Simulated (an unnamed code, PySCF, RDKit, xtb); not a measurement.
**TiCNCl3O: ranking a sample of isomers**

A sample of isomers of TiCNCl3O is drawn. Aim: find which of them has the lowest free energy at 298.15 K, then its properties. The sample is small against all isomers, and the most stable one of this formula need not be in it. One structure proposed beforehand is put among the starts (marked given), to see whether the search confirms or beats it.

The funnel: GFN2-xTB relaxations, single points with a density functional, relaxations at PBE0-D4/def2-SVP, harmonic vibrations (at GFN2-xTB), and a last energy at a higher level. All values are calculated.

1 further run of the same task is left out (set aside as unsound or not needed).

## Step 1: Possible bonding patterns

Isomers were drawn by moving bonds and hydrogen atoms under normal valences; this is a sample, not all of them. O–O, O–halogen and N–halogen bonds and N–N–N chains are not drawn. That gives 1 candidate.

```csv
label,SMILES,spin
c638,O=C=[N][Ti]([Cl])([Cl])[Cl],singlet
```

Candidates are built by distance geometry, with a force field where one applies, in up to four conformers (letters a to d). 6 more come from a given structure, shaken or with two atoms exchanged.

## Step 2: Cheap relaxation of all starts

All 9 starts are relaxed the same way. One of them, c063 (given structure shaken), in full:

start.xyz

```xyz
7
c063
C      0.899612    -1.705229     0.912960
Cl     0.996808     2.415250    -1.642311
Cl    -1.459922     1.750419     1.774627
Cl    -2.262171    -0.536839    -1.868836
N      0.774021    -0.288934     0.395022
O      0.690951    -2.572509     1.461624
Ti    -0.962434     0.462254    -0.538878
```

On the command line:

```sh
$ xtb start.xyz --gfn 2 --opt
```

The log of the run, shortened:

```text
* xtb version 6.7.1
[...]
          :  # basis functions                  52          :
[...]
          :  # electrons                        40          :
[...]
          :  Hamiltonian                  GFN2-xTB          :
[...]
          :  net charge                          0          :
          :  unpaired electrons                  0          :
[...]
   *** convergence criteria satisfied after 21 iterations ***
[...]
   *** GEOMETRY OPTIMIZATION CONVERGED AFTER 33 ITERATIONS ***
[...]
   *** convergence criteria satisfied after 3 iterations ***
[...]
         ::                     SUMMARY                     ::
         :::::::::::::::::::::::::::::::::::::::::::::::::::::
         :: total energy             -24.629767653757 Eh    ::
         :: gradient norm              0.000665171639 Eh/a0 ::
         :: HOMO-LUMO gap              2.962662226260 eV    ::
         ::.................................................::
         :: SCC energy               -24.801442659434 Eh    ::
         :: -> isotropic ES            0.065775890989 Eh    ::
         :: -> anisotropic ES          0.002954589527 Eh    ::
         :: -> anisotropic XC          0.004621095668 Eh    ::
         :: -> dispersion             -0.007144547631 Eh    ::
         :: repulsion energy           0.171675005677 Eh    ::
         :: add. restraining           0.000000000000 Eh    ::
         :: total charge              -0.000000000000 e     ::
         :::::::::::::::::::::::::::::::::::::::::::::::::::::
[...]
        20        2.0000           -0.4576584             -12.4535 (HOMO)
        21                         -0.3487826              -9.4909 (LUMO)
[...]
     #   Z          covCN         q      C6AA      α(0)
     1   6          1.809     0.353    23.401     7.817
     2  17          0.764    -0.226   106.107    15.757
     3  17          0.764    -0.226   106.112    15.757
     4  17          0.764    -0.226   106.121    15.758
     5   7          1.686    -0.354    29.876     8.076
     6   8          0.856    -0.246    18.835     5.819
     7  22          3.099     0.925   104.087    24.913
[...]
     #   Z sym  total        # sym  WBO       # sym  WBO       # sym  WBO
 ---------------------------------------------------------------------------
     1   6      3.948 --     5      1.961     6      1.901
     2  17      1.354 --     7      1.220
     3  17      1.354 --     7      1.219
     4  17      1.354 --     7      1.219
     5   7      3.369 --     1      1.961     7      0.941     6      0.358
     6   8      2.347 --     1      1.901     5      0.358
     7  22      4.758 --     2      1.220     3      1.219     4      1.219
                             5      0.941
 ---------------------------------------------------------------------------
[...]
molecular dipole:
                 x           y           z       tot (Debye)
 q only:       -0.031       0.047      -0.025
   full:       -0.019       0.023      -0.014       0.084
molecular quadrupole (traceless):
[...]
          | TOTAL ENERGY              -24.629767653757 Eh   |
          | GRADIENT NORM               0.000665171639 Eh/α |
          | HOMO-LUMO GAP               2.962662226260 eV   |
           -------------------------------------------------
[...]
```

## Step 3: The minima found

9 of the 9 relaxations converged; the search merged 6 into others by its test of bonds and energy. 3 distinct structures remain:

```
label    start                       SMILES after     spin  energy (kcal/mol)
 c613  altered        O=C=[N][Ti]([Cl])([Cl])[Cl]  singlet                0.0
 c818  altered        O=C=[N][Ti]([Cl])([Cl])[Cl]  triplet               72.4
 c977  altered  [N][C]1[O][Ti]1([Cl])([Cl])[Cl] ‡  triplet               87.8
```

‡ marks the bonded skeleton alone, with all bonds drawn single: no Lewis structure was assigned that passes a check against the bond lengths.

GFN2-xTB has no spin polarisation, so it can't rank spin states and is rough for open shells.

## Step 4: Single points on the low minima

A choice of the minima (the low ones first, few conformers of a pattern, up to a cap) and the lowest that fell apart get a single point at r2SCAN-D4/def2-SVP on the tight-binding geometry, and one at HF/STO-3G for comparison. The first, c613:

input.yaml

```yaml
crystal:
  periodic: [false, false, false]
  atoms:
    - {symbol: C, position_ang: [0.852079, -1.704273, 1.178867]}
    - {symbol: Cl, position_ang: [0.952215, 1.473855, -1.776850]}
    - {symbol: Cl, position_ang: [-0.875962, 2.269966, 0.939060]}
    - {symbol: Cl, position_ang: [-2.124024, 0.161452, -1.372426]}
    - {symbol: "N", position_ang: [0.379250, -0.779231, 0.588090]}
    - {symbol: O, position_ang: [1.308546, -2.599521, 1.749616]}
    - {symbol: Ti, position_ang: [-0.346674, 0.643708, -0.317670]}
basis:
  gaussian: {orbitals: def2-SVP}
hamiltonian: {xc: {name: r2SCAN}, dispersion: d4}
scf: {lower_state_search: "off"}
magnetization: {spin_polarized: false}
output: {orbitals: {seedname: orbitals}}
```

On the command line:

```sh
$ dft run input.yaml --threads 2 --pin off --max-ram 6090MiB --events-out events.jsonl --progress --plain --runs-dir runs
```

The log of the run:

```text
Warning: RAYON_NUM_THREADS=2 ignored (pool sized by the plan → 2); use --threads N
Functional definition: r2SCAN
  name "r2SCAN"
  parameter k0 = 0.174
  parameter k1 = 0.065
  parameter a1 = 4.9479
  exchange = r2scan_x(k0 = k0, k1 = k1, a1 = a1)
  correlation = r2scan_c
these checks for a lower state are left out or cut short: stability, starts, cluster_reference, orbital_swaps, neighbouring_geometries, increment
1438 factors; their error is unknown
mean field evaluation 1: about -65234.5926 eV, gradient 5.8e1 eV
mean field evaluation 2: about -65133.9398 eV, gradient 2.2e2 eV
mean field evaluation 4: about -65232.6663 eV, gradient 6.5e1 eV
mean field evaluation 8: about -65241.0760 eV, gradient 1.0e-1 eV
mean field -65241.07607331 eV, -2397.5653237046 hartree, gradient 1.9e-6 eV, S^2 0.000000; 0 other end points of the search recorded, 0 dependent functions left out
reference -65241.07611390 eV, -2397.5653251962 hartree; 47, 47 occupied and 80, 80 virtual orbitals, 1438 factors
Total energy: -65241.14877012 eV, -2397.5679952629 hartree
Checks for a lower state left out: stability, starts, cluster_reference, orbital_swaps, neighbouring_geometries, increment
```

Wall time 4.8 s (2 threads of Arm Neoverse V1, shared host); peak memory 0.19 GiB.

Relative energies in kcal/mol, each column from its lowest structure that stays in one piece:

```csv
label,SMILES,spin,GFN2-xTB,HF/STO-3G,r2SCAN-D4/def2-SVP
c613,O=C=[N][Ti]([Cl])([Cl])[Cl],singlet,0.0,0.0,0.0
c818,O=C=[N][Ti]([Cl])([Cl])[Cl],triplet,72.4,126.1,70.3
c977,[N][C]1[O][Ti]1([Cl])([Cl])[Cl] ‡,triplet,87.8,140.6,110.0
```

‡ marks the bonded skeleton alone, with all bonds drawn single: no Lewis structure was assigned that passes a check against the bond lengths.

## Step 5: Relaxing the best candidates

3 candidates are relaxed at PBE0-D4/def2-SVP (chosen among the lowest in one piece, with other spins of them). The first, c613:

input.yaml

```yaml
crystal:
  periodic: [false, false, false]
  atoms:
    - {symbol: C, position_ang: [0.852079, -1.704273, 1.178867]}
    - {symbol: Cl, position_ang: [0.952215, 1.473855, -1.776850]}
    - {symbol: Cl, position_ang: [-0.875962, 2.269966, 0.939060]}
    - {symbol: Cl, position_ang: [-2.124024, 0.161452, -1.372426]}
    - {symbol: N, position_ang: [0.379250, -0.779231, 0.588090]}
    - {symbol: O, position_ang: [1.308546, -2.599521, 1.749616]}
    - {symbol: Ti, position_ang: [-0.346674, 0.643708, -0.317670]}
basis:
  gaussian:
    orbitals: def2-SVP
hamiltonian:
  xc: pbe0
  dispersion: d4
scf:
  lower_state_search: off
relax:
  f_tol: 0.006
```

On the command line:

```sh
$ dft run input.yaml --threads 2 --pin off --max-ram 6090MiB --events-out events.jsonl --progress --plain --runs-dir runs
```

The log of the run, shortened:

```text
Warning: RAYON_NUM_THREADS=2 ignored (pool sized by the plan → 2); use --threads N
[...]
Functional definition: PBE0
  name "PBE0"
[...]
1377 factors; integrals over basis functions are off by at most 2.8e-4 eV
[...]
mean field -65222.91884990 eV, -2396.8980580517 hartree, gradient 4.5e-6 eV, S^2 0.000000; 0 other end points of the search recorded, 0 dependent functions left out
[...]
reference -65222.91892487 eV, -2396.8980608066 hartree; 47, 47 occupied and 80, 80 virtual orbitals, 1377 factors
relax step   1: F+E_penalty+E_count = -65223.17718796 eV  Δ(F+E_penalty+E_count) = +0.000e0 eV  max|allowed force component| = 1.184e0 eV/Å  Δτ_max = 0.0000 Å  (18 SCF iters, accepted)
[...]
relax step   5: F+E_penalty+E_count = -65223.30130404 eV  Δ(F+E_penalty+E_count) = -1.558e-4 eV  max|allowed force component| = 8.295e-3 eV/Å  Δτ_max = 0.0023 Å  (17 SCF iters, accepted)
[...]
relax step   6: F+E_penalty+E_count = -65223.30130469 eV  Δ(F+E_penalty+E_count) = -6.419e-7 eV  max|allowed force component| = 5.005e-4 eV/Å  Δτ_max = 0.0005 Å  (15 SCF iters, accepted)
Total energy: -65223.30138006 eV, -2396.9121157757 hartree
Atom 0 at     0.830594    -1.662896     1.152163 Å, force    -0.000276     0.000500    -0.000340 eV/Å
Atom 1 at     1.069428     1.419332    -1.790147 Å, force     0.000043    -0.000016    -0.000024 eV/Å
Atom 2 at    -0.853513     2.257300     1.066229 Å, force    -0.000009     0.000009    -0.000013 eV/Å
Atom 3 at    -2.166646     0.038653    -1.365273 Å, force    -0.000057    -0.000041    -0.000034 eV/Å
Atom 4 at     0.350625    -0.722970     0.552848 Å, force     0.000220    -0.000330     0.000281 eV/Å
Atom 5 at     1.289531    -2.561663     1.725211 Å, force     0.000077    -0.000162     0.000059 eV/Å
Atom 6 at    -0.374588     0.698201    -0.352344 Å, force     0.000002     0.000040     0.000070 eV/Å
Dipole moment:     0.017589    -0.034469     0.021943 e Å
Checks for a lower state left out: stability, starts, cluster_reference, orbital_swaps, neighbouring_geometries, increment
```

Run time: 25 s. Hardware: 2 threads of Arm Neoverse V1, shared host; peak memory 0.31 GiB.

Energy change by step (eV): 0.0000, -0.1187, -0.1237, -0.1240, -0.1241, -0.1241.

After the run. Bond lengths: C1–N5 1.214 Å, C1–O6 1.161 Å, Cl2–Ti7 2.162 Å, Cl3–Ti7 2.162 Å, Cl4–Ti7 2.162 Å, N5–Ti7 1.834 Å. Angles: C1–N5–Ti7 180.0°, N5–C1–O6 180.0°, Cl2–Ti7–Cl3 110.1°, Cl2–Ti7–Cl4 110.1°, Cl2–Ti7–N5 108.8°, Cl3–Ti7–Cl4 110.1°, Cl3–Ti7–N5 108.8°, Cl4–Ti7–N5 108.8°.

## Step 6: Ranking at PBE0-D4/def2-SVP

```csv
label,spin,r2SCAN-D4/def2-SVP (kcal/mol),"PBE0-D4/def2-SVP, relaxed (kcal/mol)",time,note
c613,singlet,0.0,0.0,25 s,
c818,triplet,70.3,60.1,3.2 min,
c977,triplet,110.0,84.5,4.9 min,rearranged to [N][C][O][Ti]([Cl])([Cl])[Cl] ‡
```

‡ marks the bonded skeleton alone, with all bonds drawn single: no Lewis structure was assigned that passes a check against the bond lengths.

c613: Bond lengths: C1–N5 1.214 Å, C1–O6 1.161 Å, Cl2–Ti7 2.162 Å, Cl3–Ti7 2.162 Å, Cl4–Ti7 2.162 Å, N5–Ti7 1.834 Å. Angles: C1–N5–Ti7 180.0°, N5–C1–O6 180.0°, Cl2–Ti7–Cl3 110.1°, Cl2–Ti7–Cl4 110.1°, Cl2–Ti7–N5 108.8°, Cl3–Ti7–Cl4 110.1°, Cl3–Ti7–N5 108.8°, Cl4–Ti7–N5 108.8°.

c818: Bond lengths: C1–N5 1.212 Å, C1–O6 1.163 Å, Cl2–Ti7 2.379 Å, Cl3–Ti7 2.196 Å, Cl4–Ti7 2.379 Å, N5–Ti7 1.876 Å. Angles: C1–N5–Ti7 178.5°, N5–C1–O6 179.9°, Cl2–Ti7–Cl3 115.1°, Cl2–Ti7–Cl4 67.2°, Cl2–Ti7–N5 113.7°, Cl3–Ti7–Cl4 115.1°, Cl3–Ti7–N5 120.5°, Cl4–Ti7–N5 113.8°.

c977: Bond lengths: C1–N5 1.164 Å, C1–O6 1.264 Å, Cl2–Ti7 2.366 Å, Cl3–Ti7 2.186 Å, Cl4–Ti7 2.365 Å, O6–Ti7 1.824 Å. Angles: N5–C1–O6 179.8°, C1–O6–Ti7 171.8°, Cl2–Ti7–Cl3 114.6°, Cl2–Ti7–Cl4 67.8°, Cl2–Ti7–O6 113.3°, Cl3–Ti7–Cl4 114.7°, Cl3–Ti7–O6 121.4°, Cl4–Ti7–O6 113.2°.

## Step 7: Vibrations and thermal terms

The lowest few go on as finalists. In this search the thermal terms come from GFN2-xTB at its own nearest minimum. The first, c613:

start.xyz

```xyz
7
c613
C      0.830594    -1.662896     1.152163
Cl     1.069428     1.419332    -1.790147
Cl    -0.853513     2.257300     1.066229
Cl    -2.166646     0.038653    -1.365273
N      0.350625    -0.722970     0.552848
O      1.289531    -2.561663     1.725211
Ti    -0.374588     0.698201    -0.352344
```

On the command line:

```sh
$ xtb start.xyz --gfn 2 --ohess tight
```

The log of the run, shortened:

```text
* xtb version 6.7.1
[...]
          :  # basis functions                  52          :
[...]
          :  # electrons                        40          :
[...]
          :  Hamiltonian                  GFN2-xTB          :
[...]
          :  net charge                          0          :
          :  unpaired electrons                  0          :
[...]
   *** convergence criteria satisfied after 14 iterations ***
[...]
   *** GEOMETRY OPTIMIZATION CONVERGED AFTER 8 ITERATIONS ***
[...]
   *** convergence criteria satisfied after 3 iterations ***
[...]
         ::                     SUMMARY                     ::
         :::::::::::::::::::::::::::::::::::::::::::::::::::::
         :: total energy             -24.629768497265 Eh    ::
         :: gradient norm              0.000224821701 Eh/a0 ::
         :: HOMO-LUMO gap              2.962539629721 eV    ::
         ::.................................................::
         :: SCC energy               -24.801271255039 Eh    ::
         :: -> isotropic ES            0.065784184218 Eh    ::
         :: -> anisotropic ES          0.002954910088 Eh    ::
         :: -> anisotropic XC          0.004624714570 Eh    ::
         :: -> dispersion             -0.007143877402 Eh    ::
         :: repulsion energy           0.171502757774 Eh    ::
         :: add. restraining           0.000000000000 Eh    ::
         :: total charge              -0.000000000000 e     ::
         :::::::::::::::::::::::::::::::::::::::::::::::::::::
[...]
        20        2.0000           -0.4576592             -12.4535 (HOMO)
        21                         -0.3487878              -9.4910 (LUMO)
[...]
     #   Z          covCN         q      C6AA      α(0)
     1   6          1.809     0.353    23.402     7.817
     2  17          0.764    -0.226   106.115    15.757
     3  17          0.764    -0.226   106.115    15.758
     4  17          0.764    -0.226   106.115    15.757
     5   7          1.686    -0.354    29.876     8.076
     6   8          0.856    -0.246    18.834     5.818
     7  22          3.099     0.925   104.086    24.913
[...]
          | TOTAL ENERGY              -24.629768497270 Eh   |
          | TOTAL ENTHALPY            -24.602537230412 Eh   |
          | TOTAL FREE ENERGY         -24.649058305869 Eh   |
          | GRADIENT NORM               0.000224958476 Eh/α |
[...]
```

## Step 8: Zero-point energy and free-energy terms

As xtb prints them, at 298.15 K, with its own treatment of low modes:

| label | SMILES | spin | lowest mode (cm⁻¹) | zero-point (kcal/mol) | G − E (kcal/mol) |
| --- | --- | --- | --- | --- | --- |
| c613 | O=C=[N][Ti]([Cl])([Cl])[Cl] | singlet | 36 | 10.5 | -12.1 |
| c818 | O=C=[N][Ti]([Cl])([Cl])[Cl] | triplet | 26 | 9.9 | -14.0 |
| c977 | [N][C][O][Ti]([Cl])([Cl])[Cl] ‡ | triplet | 20 | 9.4 | -14.7 |

‡ marks the bonded skeleton alone, with all bonds drawn single: no Lewis structure was assigned that passes a check against the bond lengths.

## Step 9: Last filter: a higher level

Single points at CCSD(T)/def2-SVP + MP2/def2-TZVPP - MP2/def2-SVP on the refined geometries decide the order.

c613, CCSD(T)/def2-SVP:

input.yaml

```yaml
crystal:
  periodic: [false, false, false]
  atoms:
    - symbol: C
      position_ang: [0.830594, -1.662896, 1.152163]
    - symbol: Cl
      position_ang: [1.069428, 1.419332, -1.790147]
    - symbol: Cl
      position_ang: [-0.853513, 2.257300, 1.066229]
    - symbol: Cl
      position_ang: [-2.166646, 0.038653, -1.365273]
    - symbol: N
      position_ang: [0.350625, -0.722970, 0.552848]
    - symbol: O
      position_ang: [1.289531, -2.561663, 1.725211]
    - symbol: Ti
      position_ang: [-0.374588, 0.698201, -0.352344]
basis:
  gaussian: {orbitals: def2-SVP}
correlation: {method: ccsd_t, frozen_orbitals: {O: 1, Cl: 5, C: 1, "N": 1, Ti: 5}}
```

On the command line:

```sh
$ dft run input.yaml --threads 2 --pin off --max-ram 6090MiB --events-out events.jsonl --progress --plain --runs-dir runs
```

The log of the run, shortened:

```text
Warning: RAYON_NUM_THREADS=2 ignored (pool sized by the plan → 2); use --threads N
Functional definition: HF
  name "HF"
[...]
1238 factors; integrals over basis functions are off by at most 7.3e-4 eV
[...]
mean field -65134.32610580 eV, -2393.6423347561 hartree, gradient 2.8e-6 eV, S^2 0.000000; 0 other end points of the search recorded, 0 dependent functions left out
23 core orbitals not correlated: weight in the atoms' cores, before any rotation towards them, 1.000 or more for the frozen orbitals, at most 0.000 for the correlated occupied ones
reference -65134.32610580 eV, -2393.6423347561 hartree; 24, 24 occupied and 80, 80 virtual orbitals, 1238 factors
second order -32.01560560 eV of doubles, -0.00000000 eV of singles
cycle   1  -30.53683069 eV  change     1.5e0 eV  update   3.1e-1
[...]
cycle  13  -32.22380723 eV  change   -2.1e-5 eV  update   9.3e-6
perturbative correction -1.68220743 eV, -0.0618199830 hartree
Total energy: -65168.23212046 eV, -2394.8883578126 hartree
```

It took 35 s on 2 threads of Arm Neoverse V1, shared host; peak memory 0.72 GiB.

## Step 10: c613 at MP2/def2-TZVPP

input.yaml, as its differences from that of step 9:

```diff
@@ -18,3 +18,6 @@
 basis:
-  gaussian: {orbitals: def2-SVP}
-correlation: {method: ccsd_t, frozen_orbitals: {O: 1, Cl: 5, C: 1, "N": 1, Ti: 5}}
+  gaussian:
+    orbitals: def2-TZVPP
+correlation:
+  method: mp2
+  frozen_orbitals: {O: 1, Cl: 5, C: 1, "N": 1, Ti: 5}
```

On the command line:

```sh
$ dft run input.yaml --threads 2 --pin off --max-ram 6090MiB --events-out events.jsonl --progress --plain --runs-dir runs
```

The log of the run:

```text
Warning: RAYON_NUM_THREADS=2 ignored (pool sized by the plan → 2); use --threads N
[... 2 set-up lines as earlier in the session ...]
  exchange = exact_x
  correlation = 0
1807 factors; integrals over basis functions are off by at most 5.3e-4 eV
mean field evaluation 1: about -65148.9437 eV, gradient 5.7e1 eV
mean field evaluation 2: about -65149.2966 eV, gradient 5.7e1 eV
mean field evaluation 4: about -65155.9362 eV, gradient 1.1e1 eV
mean field evaluation 8: about -65156.2186 eV, gradient 1.1e0 eV
mean field evaluation 16: about -65156.2246 eV, gradient 1.8e-6 eV
mean field -65156.22460193 eV, -2394.4470896455 hartree, gradient 1.8e-6 eV, S^2 0.000000; 0 other end points of the search recorded, 0 dependent functions left out
23 core orbitals not correlated: weight in the atoms' cores, before any rotation towards them, 1.000 or more for the frozen orbitals, at most 0.000 for the correlated occupied ones
reference -65156.22460193 eV, -2394.4470896455 hartree; 24, 24 occupied and 236, 236 virtual orbitals, 1807 factors
second order -42.60597951 eV of doubles, -0.00000000 eV of singles
Total energy: -65198.83058144 eV, -2396.0128305132 hartree
```

Run time: 14 s. Hardware: 2 threads of Arm Neoverse V1, shared host; peak memory 0.88 GiB.

(Part 1 of 2 ends here.)
